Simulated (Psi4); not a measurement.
# CAM-B3LYP/def2-TZVPPD (core potential) run of LiI (SMILES [Li][I])

What is the energy change on altering one bond length of LiI at CAM-B3LYP/def2-TZVPPD (core potential)? 

The results are computed with Psi4 1.11.

6 further runs of the same task are left out: 5 that didn't finish, 1 set aside as unsound or not needed.

### Step 1. Starting point

The species is LiI (2 atoms), meant as a singlet with charge 0. As SMILES, `[Li][I]`. Geometry: the measured bond length.

Bond lengths: Li1–I2 2.392 Å.

### Step 2. Energy and gradient at CAM-B3LYP/def2-TZVPPD (core potential)

ili.in

```
memory 1600 MB

molecule m {
  0 1
  Li     0.000000     0.000000     0.000000
  I      0.000000     0.000000     2.391924
  symmetry c1
}

set {
  puream               true
  e_convergence        1e-09
  d_convergence        1e-08
  scf_type             pk
  dft_radial_points    99
  dft_spherical_points 590
}

e_tot, wfn = gradient('cam-b3lyp/def2-TZVPPD', return_wfn=True)
oeprop(wfn, 'MAYER_INDICES', 'LOWDIN_CHARGES', 'QUADRUPOLE', title='CAM-B3LYP')
```

Launch:

```sh
$ psi4 -i ili.in -o ili.out -n 1
```

ili.out:

```text
[...]
    !!!  WARNING: ECP capability is in beta. Please check occupations closely.  !!!
[...]
  Running in c1 symmetry.
[...]
  Nuclear repulsion =   16.592622006489336
[...]
  Multiplicity = 1
[...]
  Nalpha       = 14
  Nbeta        = 14
[...]
    Number of basis functions: 81
[...]
   @RKS iter   1:  -304.75817923401007   -2.16950e+00   1.29489e-02 DIIS/ADIIS
[...]
   @RKS iter  11:  -305.29452793243843   -4.32010e-12   8.32612e-09 DIIS
[...]
    Orbital Energies [Eh]
    ---------------------
    Doubly Occupied:
       1A     -6.845889     2A     -4.865464     3A     -4.863913
       4A     -4.863913     5A     -2.131692     6A     -1.913173
       7A     -1.912306     8A     -1.912306     9A     -1.910818
      10A     -1.910818    11A     -0.701102    12A     -0.305910
      13A     -0.278291    14A     -0.278291
[...]
  @RKS Final Energy:  -305.29452793243843
   => Energetics <=
    Nuclear Repulsion Energy =             16.5926220064893357
    One-Electron Energy =                -562.6916736835235042
    Two-Electron Energy =                 258.3525866994996818
    DFT Exchange-Correlation Energy =     -17.5480629549039833
    Empirical Dispersion Energy =           0.0000000000000000
    VV10 Nonlocal Energy =                  0.0000000000000000
    Total Energy =                       -305.2945279324384273
[...]
  -Total Gradient:
     Atom            X                  Y                   Z
    ------   -----------------  -----------------  -----------------
       1        0.000000000806     0.000000000970    -0.001118725400
       2       -0.000000000805    -0.000000000969     0.001118998349
[...]
 Multipole Moments:
 ------------------------------------------------------------------------------------
     Multipole            Electronic (a.u.)      Nuclear  (a.u.)        Total (a.u.)
 ------------------------------------------------------------------------------------
 L = 1.  Multiply by 2.5417464519 to convert [e a0] to [Debye]
 Dipole X            :          0.0000001            0.0000000            0.0000001
 Dipole Y            :          0.0000001            0.0000000            0.0000001
 Dipole Z            :          4.0495587           -6.9297315           -2.8801728
 Magnitude           :                                                    2.8801728
 L = 2.  Multiply by 1.3450342976 to convert [e a0^2] to [Debye ang]
 Quadrupole XX       :        -24.1094031            0.0000000          -24.1094031
 Quadrupole XY       :         -0.0000000            0.0000000           -0.0000000
[...]
```

Run time: 17 s. Hardware: 1 thread of Intel Xeon Platinum 8488C (Sapphire Rapids), shared host; peak memory 0.55 GiB.

### Step 3. The distorted shape: the energy at CAM-B3LYP/def2-TZVPPD (core potential)

ili.xyz

```xyz
2
ILi
Li     0.000000     0.000000    -1.913576
I      0.000000     0.000000     2.391924
```

ili_ase.py

```python
import numpy as np
from ase.calculators.psi4 import Psi4
from ase.io import read

atoms = read('ili.xyz')
calc = Psi4(atoms=atoms, method='cam-b3lyp', basis='def2-TZVPPD', memory='1600MB', num_threads=1, charge=0, multiplicity=1, label='psi4-calc', reference='rks')
calc.psi4.set_options({'puream': True, 'e_convergence': 1e-09, 'd_convergence': 1e-08, 'scf_type': 'pk', 'dft_radial_points': 99, 'dft_spherical_points': 590})
atoms.calc = calc

print(f'energy: {atoms.get_potential_energy():.6f} eV')
```

Launch:

```sh
$ python ili_ase.py
```

psi4-calc.dat:

```text
[...]
    !!!  WARNING: ECP capability is in beta. Please check occupations closely.  !!!
[...]
  Running in c1 symmetry.
[...]
  Nuclear repulsion =    9.218044547729647
[...]
  Multiplicity = 1
[...]
  Nalpha       = 14
  Nbeta        = 14
[...]
    Number of basis functions: 81
[...]
   @RKS iter   1:  -304.62654155526184   -2.09715e+00   1.30901e-02 DIIS/ADIIS
[...]
   @RKS iter  13:  -305.21088657644498   -5.03633e-11   9.15600e-09 DIIS
[...]
    Orbital Energies [Eh]
    ---------------------
    Doubly Occupied:
       1A     -6.795901     2A     -4.816998     3A     -4.813044
       4A     -4.813044     5A     -2.255035     6A     -1.863742
       7A     -1.862644     8A     -1.862644     9A     -1.859334
      10A     -1.859333    11A     -0.641624    12A     -0.229560
      13A     -0.223209    14A     -0.223209
[...]
  @RKS Final Energy:  -305.21088657644498
   => Energetics <=
    Nuclear Repulsion Energy =              9.2180445477296473
    One-Electron Energy =                -548.9575388222224319
    Two-Electron Energy =                 252.0248063247923085
    DFT Exchange-Correlation Energy =     -17.4961986267444622
    Empirical Dispersion Energy =           0.0000000000000000
    VV10 Nonlocal Energy =                  0.0000000000000000
    Total Energy =                       -305.2108865764449774
[...]
 Multipole Moments:
 ------------------------------------------------------------------------------------
     Multipole            Electronic (a.u.)      Nuclear  (a.u.)        Total (a.u.)
 ------------------------------------------------------------------------------------
 L = 1.  Multiply by 2.5417464519 to convert [e a0] to [Debye]
 Dipole X            :          0.0000012            0.0000000            0.0000012
 Dipole Y            :         -0.0000022            0.0000000           -0.0000022
 Dipole Z            :          6.1931243          -12.4736233           -6.2804990
 Magnitude           :                                                    6.2804990
[...]
```

The script printed:

```text
energy: -8305.211253 eV
```

It took 11 s on 1 thread of Intel Xeon Platinum 8488C (Sapphire Rapids), shared host; peak memory 0.55 GiB.

### Step 4. Summary of results

At CAM-B3LYP/def2-TZVPPD (core potential):

```
                                                          quantity          value
                                         first shape: total energy  -305.29453 Eh
                                        first shape: dipole moment         7.32 D
                                          first shape: HOMO energy       -7.57 eV
                                          first shape: LUMO energy       -1.16 eV
                                        first shape: HOMO–LUMO gap        6.41 eV
                             first shape: largest force on an atom     0.058 eV/Å
                                     distorted shape: total energy  -305.21089 Eh
                                    distorted shape: dipole moment        15.96 D
                                      distorted shape: HOMO energy       -6.07 eV
                                      distorted shape: LUMO energy       -2.84 eV
                                    distorted shape: HOMO–LUMO gap        3.23 eV
energy change with the Li1–I2 bond stretched from 2.392 to 4.306 Å       2.276 eV
```

**Reading.** With the Li1–I2 bond stretched from 2.392 to 4.306 Å the energy rises by 2.28 eV (52 kcal/mol). The first shape isn't relaxed at this level, so the change isn't measured from a minimum.
